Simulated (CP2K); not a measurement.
**A workflow on CH8B2N2 (SMILES CBNBN)**

Aim: a geometry optimisation (singlet CH8B2N2, GFN1-xTB), then energy and gradient (doublet [CH8B2N2]−, GFN1-xTB), then a geometry optimisation (doublet [CH8B2N2]−, GFN1-xTB), then energy and forces (singlet CH8B2N2, GFN1-xTB) of CH8B2N2. 

Program for the calculation: CP2K 2026.2.

2 further runs of the same task are left out: 1 that didn't finish, 1 set aside as unsound or not needed.

### Step 1. The structure to begin with

CH8B2N2 has 13 atoms, charge 0, and is taken as a singlet. As SMILES, `CBNBN`. The shape comes from a force field and isn't a relaxed structure. This is one conformer, not always the lowest. The run starts from this shape.

Bond lengths: C1–B2 1.560 Å, B2–N3 1.494 Å, N3–B4 1.576 Å, B4–N5 1.454 Å, C1–H6 1.137 Å, C1–H7 1.063 Å, C1–H8 1.146 Å, B2–H9 1.155 Å, N3–H10 1.068 Å, B4–H11 1.241 Å, N5–H12 1.023 Å, N5–H13 1.023 Å. Some angles: C1–B2–N3 118.8°, B2–N3–B4 110.7°, N3–B4–N5 122.8°, C1–B2–H9 121.8°, N3–B2–H9 119.3°, B2–C1–H6 109.8°, B2–C1–H7 112.7°, B2–C1–H8 106.4°, B2–N3–H10 110.9°, B4–N3–H10 105.2°.

### Step 2. A structure relaxation at GFN1-xTB (run 1)

molecule.inp reads:

```
&GLOBAL
   PROJECT molecule
   RUN_TYPE GEO_OPT
   PRINT_LEVEL LOW
&END GLOBAL
&FORCE_EVAL
   METHOD QS
   &DFT
      &QS
         METHOD XTB
         EPS_DEFAULT 1.0E-10
         &XTB
            GFN_TYPE TBLITE
            &TBLITE
               METHOD GFN1
            &END TBLITE
            CHECK_ATOMIC_CHARGES F
         &END XTB
      &END QS
      &POISSON
         PERIODIC NONE
         POISSON_SOLVER ANALYTIC
      &END POISSON
      &SCF
         SCF_GUESS ATOMIC
         EPS_SCF 1.0E-07
         MAX_SCF 150
         ADDED_MOS 4
         &DIAGONALIZATION
            ALGORITHM STANDARD
         &END DIAGONALIZATION
         &MIXING
            METHOD DIRECT_P_MIXING
            ALPHA 0.4
         &END MIXING
      &END SCF
      &PRINT
         &MOMENTS
            PERIODIC F
            REFERENCE COM
            MAX_MOMENT 1
         &END MOMENTS
         &MULLIKEN OFF
         &END MULLIKEN
         &HIRSHFELD OFF
         &END HIRSHFELD
      &END PRINT
   &END DFT
   &SUBSYS
      &CELL
         ABC 13.9 11.3 11
         PERIODIC NONE
      &END CELL
      &COORD
         C     -2.092400    -0.799100    -0.227900
         B     -0.718800    -0.331700    -0.801000
         N      0.519700    -0.593300    -0.007300
         B      1.162500     0.759100     0.484800
         N      2.492600     1.191000     0.085000
         H     -2.327600    -0.224700     0.724500
         H     -2.139600    -1.850400    -0.081400
         H     -2.889600    -0.449800    -0.973500
         H     -0.637700     0.231200    -1.806200
         H      0.294000    -1.136300     0.884100
         H      0.421500     1.432700     1.217900
         H      2.942000     0.448500    -0.455600
         H      2.993800     1.288100     0.971300
      &END COORD
      &TOPOLOGY
         &CENTER_COORDINATES
         &END CENTER_COORDINATES
      &END TOPOLOGY
   &END SUBSYS
&END FORCE_EVAL
&MOTION
   &GEO_OPT
      OPTIMIZER BFGS
      MAX_ITER 100
      MAX_FORCE 4.5E-04
      RMS_FORCE 3.0E-04
   &END GEO_OPT
   &PRINT
      &TRAJECTORY
         &EACH
            GEO_OPT 1
         &END EACH
      &END TRAJECTORY
      &FORCES ON
         &EACH
            GEO_OPT 1
         &END EACH
      &END FORCES
      &RESTART OFF
      &END RESTART
      &RESTART_HISTORY OFF
      &END RESTART_HISTORY
   &END PRINT
&END MOTION
```

On the command line:

```
$ OMP_NUM_THREADS=1 cp2k.psmp -i molecule.inp > molecule.out 2>&1
```

The program printed:

```text
CP2K| version string:                                       CP2K version 2026.2
[...]
 GLOBAL| Method name                                                        CP2K
[...]
 GLOBAL| Run type                                                        GEO_OPT
[...]
                             - Atoms:                                         13
[...]
                             - Spherical basis functions:                     36
[...]
 Number of electrons:                                                         28
[...]
  *** SCF run converged in    14 steps ***
[...]
 ENERGY| Total FORCE_EVAL ( QS ) energy [hartree]            -15.658809792760300
[...]
 OPT| Step number                                                              0
[...]
 OPT| Total energy [hartree]                                      -15.6588097928
[...]
 OPT| Step number                                                             68
[...]
 OPT| Total energy [hartree]                                      -15.7234500564
[...]
 OPT| Step number                                                             69
[...]
 OPT| Total energy [hartree]                                      -15.7234502501
[...]
 ***                    GEOMETRY OPTIMIZATION COMPLETED                      ***
[...]
  *** SCF run converged in     1 steps ***
[...]
  Fermi energy:                                                -0.25819975624921
[...]
 TB_DIPOLE| Moment [Debye]          0.84125126       0.38206472       0.03937243
 TB_DIPOLE| Derivative [a.u.]       0.00000000       0.00000000       0.00000000
 ENERGY| Total FORCE_EVAL ( QS ) energy [hartree]            -15.723450250129062
[...]
```

Wall time 3.6 s (1 thread of Arm Neoverse N1, shared host); peak memory 0.14 GiB.

Step by step:

```csv
step,energy from the first frame kept (eV),largest force (eV/Å)
1,0.0000,1.1960
4,-0.4360,0.9085
7,-0.6100,0.8637
10,-0.7620,0.5985
13,-0.9595,0.7753
16,-1.0740,0.3330
19,-1.1297,0.5973
22,-1.1710,0.7315
25,-1.2015,0.4363
28,-1.2198,0.2799
31,-1.2300,0.1651
34,-1.2357,0.0579
37,-1.2368,0.0471
40,-1.2374,0.0303
43,-1.2381,0.0520
46,-1.2387,0.0447
49,-1.2393,0.0415
52,-1.2399,0.0333
55,-1.2403,0.0311
58,-1.2409,0.0286
61,-1.2415,0.0401
64,-1.2420,0.0229
67,-1.2423,0.0179
70,-1.2423,0.0050
```

After the run. Bond lengths: C1–B2 1.574 Å, B2–N3 1.411 Å, N3–B4 1.450 Å, B4–N5 1.396 Å, C1–H6 1.091 Å, C1–H7 1.092 Å, C1–H8 1.092 Å, B2–H9 1.192 Å, N3–H10 1.009 Å, B4–H11 1.187 Å, N5–H12 1.003 Å, N5–H13 1.002 Å. Some angles: C1–B2–N3 120.0°, B2–N3–B4 129.9°, N3–B4–N5 120.3°, C1–B2–H9 120.4°, N3–B2–H9 119.6°, B2–C1–H6 113.1°, B2–C1–H7 110.3°, B2–C1–H8 110.4°, B2–N3–H10 116.0°, B4–N3–H10 114.1°.

### Step 3. The doublet anion: energy and gradient at GFN1-xTB (run 2)

run.inp reads:

```
&GLOBAL
   PROJECT_NAME run
   RUN_TYPE ENERGY_FORCE
   PRINT_LEVEL MEDIUM
&END

&FORCE_EVAL
   METHOD QS
   &DFT
      CHARGE -1
      MULTIPLICITY 2
      LSD T
      &QS
         METHOD XTB
         EPS_DEFAULT 1.0E-10
         &XTB
            GFN_TYPE TBLITE
            &TBLITE
               METHOD GFN1
            &END
            CHECK_ATOMIC_CHARGES F
         &END
      &END
      &POISSON
         PERIODIC NONE
         POISSON_SOLVER ANALYTIC
      &END
      &SCF
         SCF_GUESS ATOMIC
         EPS_SCF 1.0E-07
         MAX_SCF 150
         ADDED_MOS 2
         &DIAGONALIZATION
            ALGORITHM STANDARD
         &END
         &MIXING
            METHOD DIRECT_P_MIXING
            ALPHA 0.4
         &END
         &SMEAR ON
            METHOD FERMI_DIRAC
            ELECTRONIC_TEMPERATURE [K] 300
         &END
      &END
      ! extra output
      &PRINT
         &MOMENTS
            PERIODIC F
            REFERENCE COM
            MAX_MOMENT 1
         &END
         &MO ON
            ENERGIES T
            OCCUPATION_NUMBERS T
            NDIGITS 6
            &EACH
               QS_SCF 0
            &END
            ADD_LAST NUMERIC
         &END
         &HIRSHFELD OFF
         &END
      &END
   &END
   ! structure
   &SUBSYS
      ! vacuum box
      &CELL
         ABC 13.7 11.4 11.6
         PERIODIC NONE
      &END
      &COORD
         C      4.917603     4.850650     5.277201
         B      6.350645     5.502521     5.287857
         N      6.888428     6.003988     6.492548
         B      8.169555     6.633977     6.748294
         N      9.082512     6.822471     5.709074
         H      4.435240     4.862556     6.255641
         H      4.976129     3.813843     4.940556
         H      4.267529     5.370447     4.571044
         H      6.988370     5.574894     4.283312
         H      6.303637     5.914499     7.309316
         H      8.435183     6.987539     7.849709
         H      8.902208     6.540189     4.763234
         H      9.976032     7.252957     5.851017
      &END
      &TOPOLOGY
         &CENTER_COORDINATES
         &END
      &END
   &END
   &PRINT
      &FORCES ON
      &END
   &END
&END
```

On the command line:

```
$ OMP_NUM_THREADS=1 cp2k.psmp run.inp > run.out
```

The program printed:

```text
CP2K| version string:                                       CP2K version 2026.2
[...]
 GLOBAL| Method name                                                        CP2K
[...]
 GLOBAL| Run type                                                   ENERGY_FORCE
[...]
                             - Atoms:                                         13
[...]
                             - Spherical basis functions:                     36
[...]
 Number of electrons:                                                         15
[...]
  *** SCF run converged in    14 steps ***
[...]
  Fermi energy:                                                 0.00918477686048
[...]
 TB_DIPOLE| Moment [Debye]          1.25043932       0.66307075       0.45411572
 TB_DIPOLE| Derivative [a.u.]       0.00000000       0.00000000       0.00000000
[...]
 ENERGY| Total FORCE_EVAL ( QS ) energy [hartree]            -15.835357616124645
 FORCES| Atomic forces [hartree/bohr]
 FORCES|   Atom     x               y               z               |f|
 FORCES|      1 -7.28239457E-03 -4.11730565E-03 -2.71419366E-03   8.79501698E-03
 FORCES|      2 -2.38889801E-03 -6.29457159E-03 -2.60220799E-02   2.68789342E-02
 FORCES|      3  2.99927002E-02  1.98192785E-02  3.00469867E-02   4.68528257E-02
 FORCES|      4 -4.53767117E-02 -1.32146836E-02  3.35078781E-02   5.79348921E-02
 FORCES|      5  3.54678909E-02  8.04006058E-03 -3.70623679E-02   5.19252633E-02
 FORCES|      6 -2.01251976E-03 -2.62686263E-04  2.61773266E-03   3.31236534E-03
 FORCES|      7 -3.92409967E-03 -6.78698711E-03 -8.26109466E-04   7.88315984E-03
 FORCES|      8 -7.12946623E-03  9.54756291E-04 -2.56102704E-03   7.63542453E-03
 FORCES|      9  1.42651074E-03 -6.91269026E-04 -6.12445796E-03   6.32627624E-03
 FORCES|     10 -6.68238971E-04 -1.74595718E-04  4.58692164E-04   8.29111264E-04
 FORCES|     11  3.10003640E-03  3.02001340E-03  7.49074357E-03   8.65112396E-03
 FORCES|     12 -1.83140981E-03 -5.69688670E-04  1.23062688E-03   2.27882636E-03
 FORCES|     13  6.26600467E-04  2.77678908E-04 -4.24241083E-05   6.86682989E-04
[...]
```

It took 0.53 s on 1 thread of Arm Neoverse N1, shared host; peak memory 0.14 GiB.

### Step 4. The doublet anion: a structure relaxation at GFN1-xTB (run 3)

mol.inp reads:

```
&FORCE_EVAL
    METHOD Quickstep
    &DFT
        CHARGE -1
        MULTIPLICITY 2
        SPIN_POLARIZED T
        &QS
            METHOD XTB
            EPS_DEFAULT 1.0E-10
            &XTB
                GFN_TYPE TBLITE
                &TBLITE
                    METHOD GFN1
                &END TBLITE
                CHECK_ATOMIC_CHARGES F
            &END XTB
        &END QS
        &POISSON
            PERIODIC NONE
            POISSON_SOLVER ANALYTIC
        &END POISSON
        &SCF
            SCF_GUESS ATOMIC
            EPS_SCF 1.0E-07
            MAX_SCF 150
            ADDED_MOS 2
            &DIAGONALIZATION
                ALGORITHM STANDARD
            &END DIAGONALIZATION
            &MIXING
                METHOD DIRECT_P_MIXING
                ALPHA 0.4
            &END MIXING
            &SMEAR ON
                METHOD FERMI_DIRAC
                ELECTRONIC_TEMPERATURE [K] 300
            &END SMEAR
        &END SCF
        &PRINT
            &MOMENTS
                PERIODIC F
                REFERENCE COM
                MAX_MOMENT 1
            &END MOMENTS
            &MULLIKEN OFF
            &END MULLIKEN
            &HIRSHFELD OFF
            &END HIRSHFELD
        &END PRINT
    &END DFT
    &SUBSYS
        &CELL
            ABC [angstrom] 13.7 11.4 11.6
            PERIODIC NONE
        &END CELL
        &COORD
            C      4.917603     4.850650     5.277201
            B      6.350645     5.502521     5.287857
            N      6.888428     6.003988     6.492548
            B      8.169555     6.633977     6.748294
            N      9.082512     6.822471     5.709074
            H      4.435240     4.862556     6.255641
            H      4.976129     3.813843     4.940556
            H      4.267529     5.370447     4.571044
            H      6.988370     5.574894     4.283312
            H      6.303637     5.914499     7.309316
            H      8.435183     6.987539     7.849709
            H      8.902208     6.540189     4.763234
            H      9.976032     7.252957     5.851017
        &END COORD
        &TOPOLOGY
            &CENTER_COORDINATES
            &END CENTER_COORDINATES
        &END TOPOLOGY
    &END SUBSYS
&END FORCE_EVAL

&MOTION
    &GEO_OPT
        OPTIMIZER BFGS
        MAX_ITER 100
        MAX_FORCE 4.5E-04
        RMS_FORCE 3.0E-04
    &END GEO_OPT
    &PRINT
        &TRAJECTORY
            &EACH
                GEO_OPT 1
            &END EACH
        &END TRAJECTORY
        &FORCES ON
            &EACH
                GEO_OPT 1
            &END EACH
        &END FORCES
        &RESTART OFF
        &END RESTART
        &RESTART_HISTORY OFF
        &END RESTART_HISTORY
    &END PRINT
&END MOTION

&GLOBAL
    PROJECT mol
    RUN_TYPE GEO_OPT
    PRINT_LEVEL LOW
&END GLOBAL
```

On the command line:

```
$ OMP_NUM_THREADS=1 cp2k.psmp mol.inp > mol.out
```

The program printed:

```text
CP2K| version string:                                       CP2K version 2026.2
[...]
 GLOBAL| Method name                                                        CP2K
[...]
 GLOBAL| Run type                                                        GEO_OPT
[...]
                             - Atoms:                                         13
[...]
                             - Spherical basis functions:                     36
[...]
 Number of electrons:                                                         15
[...]
  *** SCF run converged in    14 steps ***
[...]
 ENERGY| Total FORCE_EVAL ( QS ) energy [hartree]            -15.835357616124645
[...]
 OPT| Step number                                                              0
[...]
 OPT| Total energy [hartree]                                      -15.8353576161
[...]
 OPT| Step number                                                             61
[...]
 OPT| Total energy [hartree]                                      -15.8485803997
[...]
 OPT| Step number                                                             62
[...]
 OPT| Total energy [hartree]                                      -15.8485805063
[...]
 ***                    GEOMETRY OPTIMIZATION COMPLETED                      ***
[...]
  *** SCF run converged in     2 steps ***
[...]
  Fermi energy:                                                -0.03168347701405
[...]
 TB_DIPOLE| Moment [Debye]          1.89957901       0.50849998       1.02564338
 TB_DIPOLE| Derivative [a.u.]       0.00000000       0.00000000       0.00000000
 ENERGY| Total FORCE_EVAL ( QS ) energy [hartree]            -15.848580506250086
[...]
```

Run time: 5.1 s. Hardware: 1 thread of Arm Neoverse N1, shared host; peak memory 0.14 GiB.

The path in brief:

```csv
step,energy from the first frame kept (eV),largest force (eV/Å)
1,0.0000,1.2964
4,-0.0586,0.1820
7,0.1889,1.8432
10,0.0781,1.8682
13,0.1430,2.4601
16,-0.1502,0.2188
19,-0.1628,0.1891
22,-0.1734,0.0720
25,-0.1784,0.1469
28,-0.1834,0.0772
31,-0.1895,0.1254
34,-0.1925,0.0362
37,-0.1939,0.0708
40,-0.1956,0.0364
43,-0.1959,0.0144
46,-0.1962,0.0181
49,-0.1965,0.0347
52,-0.1972,0.0498
55,-0.1976,0.0302
58,-0.1977,0.0044
61,-0.1977,0.0049
63,-0.1977,0.0038
```

After the run. Bond lengths: C1–B2 1.635 Å, B2–N3 1.532 Å, N3–B4 1.399 Å, B4–N5 1.458 Å, C1–H6 1.096 Å, C1–H7 1.103 Å, C1–H8 1.096 Å, B2–H9 1.223 Å, N3–H10 1.010 Å, B4–H11 1.209 Å, N5–H12 1.006 Å, N5–H13 1.004 Å. Some angles: C1–B2–N3 111.3°, B2–N3–B4 133.1°, N3–B4–N5 120.3°, C1–B2–H9 114.5°, N3–B2–H9 113.3°, B2–C1–H6 111.4°, B2–C1–H7 113.7°, B2–C1–H8 110.4°, B2–N3–H10 111.6°, B4–N3–H10 114.9°.

### Step 5. Energy and forces at GFN1-xTB (run 4)

run.inp reads:

```
&force_eval
  method Quickstep
  &dft
    &qs
      method XTB
      eps_default 1.0E-10
      &xtb
        gfn_type TBLITE
        &tblite
          method GFN1
        &end tblite
        check_atomic_charges F
      &end xtb
    &end qs
    &poisson
      periodic NONE
      poisson_solver ANALYTIC
    &end poisson
    &scf
      scf_guess ATOMIC
      eps_scf 1.0E-07
      max_scf 150
      added_mos 4
      &diagonalization
        algorithm STANDARD
      &end diagonalization
      &mixing
        method DIRECT_P_MIXING
        alpha 0.4
      &end mixing
    &end scf
    &print
      &moments
        periodic F
        reference COM
        max_moment 1
      &end moments
      &mo ON
        energies T
        occupation_numbers T
        ndigits 6
        &each
          qs_scf 0
        &end each
        add_last NUMERIC
      &end mo
      &hirshfeld OFF
      &end hirshfeld
    &end print
  &end dft
  &subsys
    &cell
      abc 13.8 11.1 11.7
      periodic NONE
    &end cell
    &coord
      C      4.659712     5.007782     5.014212
      B      5.832675     6.139776     4.889173
      N      6.606160     6.287745     6.202874
      B      7.899788     6.725873     6.507384
      N      8.832636     7.066384     5.439522
      H      4.014230     5.194745     5.880617
      H      5.045048     3.979134     5.115953
      H      4.017733     5.022757     4.126480
      H      6.557896     6.012864     3.912734
      H      6.015420     6.117548     7.003762
      H      8.264037     6.906905     7.645488
      H      8.594545     6.747537     4.515708
      H      9.820071     7.087309     5.620327
    &end coord
    &topology
      &center_coordinates
      &end center_coordinates
    &end topology
  &end subsys
  &print
    &forces ON
    &end forces
  &end print
&end force_eval
&global
  project_name run
  run_type ENERGY_FORCE
  print_level MEDIUM
&end global
```

On the command line:

```
$ OMP_NUM_THREADS=1 cp2k.psmp -i run.inp > run.out 2>&1
```

The program printed:

```text
CP2K| version string:                                       CP2K version 2026.2
[...]
 GLOBAL| Method name                                                        CP2K
[...]
 GLOBAL| Run type                                                   ENERGY_FORCE
[...]
                             - Atoms:                                         13
[...]
                             - Spherical basis functions:                     36
[...]
 Number of electrons:                                                         28
[...]
  *** SCF run converged in    14 steps ***
[...]
  Fermi energy:                                                -0.30903047457097
[...]
 TB_DIPOLE| Moment [Debye]          0.05040364      -0.18413151      -0.09720226
 TB_DIPOLE| Derivative [a.u.]       0.00000000       0.00000000       0.00000000
[...]
 ENERGY| Total FORCE_EVAL ( QS ) energy [hartree]            -15.690007893918718
 FORCES| Atomic forces [hartree/bohr]
 FORCES|   Atom     x               y               z               |f|
 FORCES|      1 -5.63832425E-03  2.35993138E-02 -2.57663218E-03   2.43999456E-02
 FORCES|      2  4.32891080E-02 -6.00394323E-02  3.85337227E-02   8.34477567E-02
 FORCES|      3 -5.36055585E-02  1.06372097E-03 -4.14064629E-02   6.77435058E-02
 FORCES|      4  4.30826611E-02  2.08450978E-02 -9.96291858E-03   4.88865374E-02
 FORCES|      5 -2.01515500E-02 -1.52912293E-02  1.91312460E-02   3.17161037E-02
 FORCES|      6  1.41155480E-03 -1.60171621E-03 -1.47422026E-03   2.59447627E-03
 FORCES|      7  4.83196610E-03  1.23384212E-02 -1.40877409E-03   1.33255086E-02
 FORCES|      8  1.25287085E-03 -1.29644330E-03  1.94250314E-03   2.65023943E-03
 FORCES|      9 -1.26009252E-02  1.83026743E-02  4.97949867E-03   2.27720576E-02
 FORCES|     10  1.24968389E-03 -2.73784963E-04  6.53979321E-04   1.43678703E-03
 FORCES|     11 -4.07312846E-03 -3.73526171E-03 -7.12467283E-03   9.01684637E-03
 FORCES|     12  2.45058284E-03  3.22623962E-03 -1.15418099E-03   4.21261345E-03
 FORCES|     13 -1.49894125E-03  2.86240013E-03 -1.33088027E-04   3.23386330E-03
[...]
```

Run time: 0.51 s. Hardware: 1 thread of Arm Neoverse N1, shared host; peak memory 0.14 GiB.

### Step 6. What came out

| quantity | value |
| --- | --- |
| run 1, GFN1-xTB: total energy at the end | -15.72345 Eh |
| run 1, GFN1-xTB: dipole moment (from atomic charges alone) | 0.92 D |
| doublet anion, run 2: total energy | -15.83536 Eh |
| doublet anion, run 2: HOMO energy (highest over α and β) | -0.03 eV |
| doublet anion, run 2: LUMO energy (lowest over α and β) | 0.53 eV |
| doublet anion, run 2: largest force on an atom | 2.979 eV/Å |
| doublet anion, run 3: total energy at the end | -15.84858 Eh |
| run 4, GFN1-xTB: total energy | -15.69001 Eh |
| run 4, GFN1-xTB: dipole moment (from atomic charges alone) | 0.21 D |
| run 4, GFN1-xTB: HOMO energy | -10.95 eV |
| run 4, GFN1-xTB: LUMO energy | -7.51 eV |
| run 4, GFN1-xTB: HOMO–LUMO gap | 3.44 eV |
| run 4, GFN1-xTB: largest force on an atom | 4.291 eV/Å |
| adiabatic electron affinity (to the doublet anion, no zero-point term) | 3.405 eV |

What this shows: xTB total energies overstate such differences by several eV unless an empirical shift is taken off; none is applied here. The largest force (run 4, GFN1-xTB) is 4.29 eV/Å: the shape isn't a stationary point for this species at this level. The adiabatic electron affinity (to the doublet anion, no zero-point term) is 3.40 eV (329 kJ/mol). The dipole (run 1, GFN1-xTB) comes from point charges on the atoms alone, without atomic dipoles, so it is partial. The optimisation (run 1, GFN1-xTB) took 69 steps and changed the energy by -1.759 eV. The optimisation (doublet anion, run 3) took 62 steps and changed the energy by -0.360 eV.
